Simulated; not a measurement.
**GaNHCl+ (doublet): inputs that go wrong**

3 inputs are run for GaNHCl+ (doublet) as typed; the log has to tell whether the result can be used and what must change.

The runs use an electronic-structure code, Gaussian basis; the settings change from run to run.

24 further runs of the same task are left out: 6 for a known fault of the program, 4 that didn't finish, 14 set aside as unsound or not needed. Runs told in other sessions of the task aren't counted.

## Step 1: The geometry

The geometry is a PBE0/def2-TZVP stationary point (not a proven minimum) of the parent state, kept for this charge and spin. No spin-orbit coupling is included. The filled d shell of Ga may be among the frozen orbitals whatever the setting's name suggests.

4 atoms, charge 1, spin multiplicity 2.

Atoms are counted from 1 here; the program's logs count them from 0.

Bond lengths: Cl1–Ga3 2.172 Å, N2–Ga3 1.943 Å, N2–H4 1.029 Å. Angles: Ga3–N2–H4 109.6°, Cl1–Ga3–N2 113.6°.

## Step 2: Try 1

File in.yaml:

```yaml
crystal:
  periodic: [false, false, false]
  atoms:
    - {symbol: Cl, position_ang: [0.000000, 0.334515, 1.618034]}
    - {symbol: N, position_ang: [0.000000, 1.033293, -1.756376]}
    - {symbol: Ga, position_ang: [0.000000, -0.386699, -0.430861]}
    - {symbol: H, position_ang: [0.000000, 0.624237, -2.700788]}
basis:
  gaussian: {orbitals: STO-3G}
total_charge: 1
magnetization: {spin_polarized: false, initial_magnetization: 1}
correlation: {method: qcisd_t, electrons: outside_noble_gas}
scf: {lower_state_search: light}
output: {forces: true}
```

Run with:

```console
dft run in.yaml --threads 1 --pin off --events-out ev --progress --plain --max-ram 2393MiB
```

Output:

```text
Error: YAML parse error: error: line 12 column 23: unknown variant `qcisd_t`, expected one of mp2, rpa, ccsd, ccsd_t, bccd, bccd_t, ccsdt, ccsdt_q, ccsdt_q_b, ccsdtq, fci, sc_nevpt2, fic_nevpt4_sd, fic_mrcisd_q, fic_mrcisd_q_relaxed
  --> <input>:12:23
   |
10 | total_charge: 1
11 | magnetization: {spin_polarized: false, initial_magnetization: 1}
12 | correlation: {method: qcisd_t, electrons: outside_noble_gas}
   |                       ^ unknown variant `qcisd_t`, expected one of mp2, rpa, ccsd, ccsd_t, bccd, bccd_t, ccsdt, ccsdt_q, ccsdt_q_b, ccsdtq, fci, sc_nevpt2, fic_nevpt4_sd, fic_mrcisd_q, fic_mrcisd_q_relaxed
13 | scf: {lower_state_search: light}
14 | output: {forces: true}
   |
```

Run time: 0.03 s. Hardware: 1 thread of Arm Neoverse V2, shared host.

Diagnosis: The run was refused. The method's name isn't one that the program knows. Cure: name one from the list in the message.

## Step 3: Try 2

File in.yaml:

```yaml
crystal:
  periodic: [false, false, false]
  atoms:
    - {symbol: Cl, position_ang: [0.000000, 0.334515, 1.618034]}
    - {symbol: N, position_ang: [0.000000, 1.033293, -1.756376]}
    - {symbol: Ga, position_ang: [0.000000, -0.386699, -0.430861]}
    - {symbol: H, position_ang: [0.000000, 0.624237, -2.700788]}
basis:
  gaussian: {orbitals: cc-pVDZ}
total_charge: 1
magnetization: {spin_polarized: false, initial_magnetization: 1}
hamiltonian: {xc: r2scan}
correlation: {method: sc_nevpt2, electrons: outside_noble_gas, active_space: {window: {electrons: 3, orbitals: 3}}}
```

The command is unchanged.

Output:

```text
Error: invalid value for `correlation.active_space`: it starts from restricted Hartree–Fock orbitals; set hamiltonian.xc: hf without magnetization.spin_polarized
```

Run time: 0.03 s. Hardware: 1 thread of Arm Neoverse V2, shared host.

What is wrong: The run was refused. An active space is asked on a functional's orbitals. Fix: start from Hartree-Fock.

## Step 4: Try 3

File in.yaml:

```yaml
crystal:
  periodic: [false, false, false]
  atoms:
    - {symbol: Cl, position_ang: [0.000000, 0.334515, 1.618034]}
    - {symbol: N, position_ang: [0.000000, 1.033293, -1.756376]}
    - {symbol: Ga, position_ang: [0.000000, -0.386699, -0.430861]}
    - {symbol: H, position_ang: [0.000000, 0.624237, -2.700788]}
basis:
  gaussian: {orbitals: STO-3G, fitting: {mean_field: def2-universal-jkfit}}
total_charge: 1
magnetization: {spin_polarized: false, initial_magnetization: 1}
correlation: {method: fic_mrcisd_q, electrons: outside_noble_gas, active_space: {window: {electrons: 3, orbitals: 3}, states: [{multiplicity: 2, weights: [1, 1]}], root: 5}}
```

Same command.

Output:

```text
Error: the active space averages no state 5, counted from zero
```

It took 0.03 s on 1 thread of Arm Neoverse V2, shared host.

What is wrong: The run was refused. The root asked for lies beyond the states averaged. Cure: average more states or name a lower root.

## Step 5: Summary

```tsv
try	level	ended	cause	time
1	'qcisd_t'/STO-3G	refused	the method's name isn't one that the program knows	0.03 s
2	NEVPT2(3,3)/cc-pVDZ	refused	an active space is asked on a functional's orbitals	0.03 s
3	MRCISD+Q(3,3)/STO-3G	refused	the root asked for lies beyond the states averaged	0.03 s
```

3 refused.
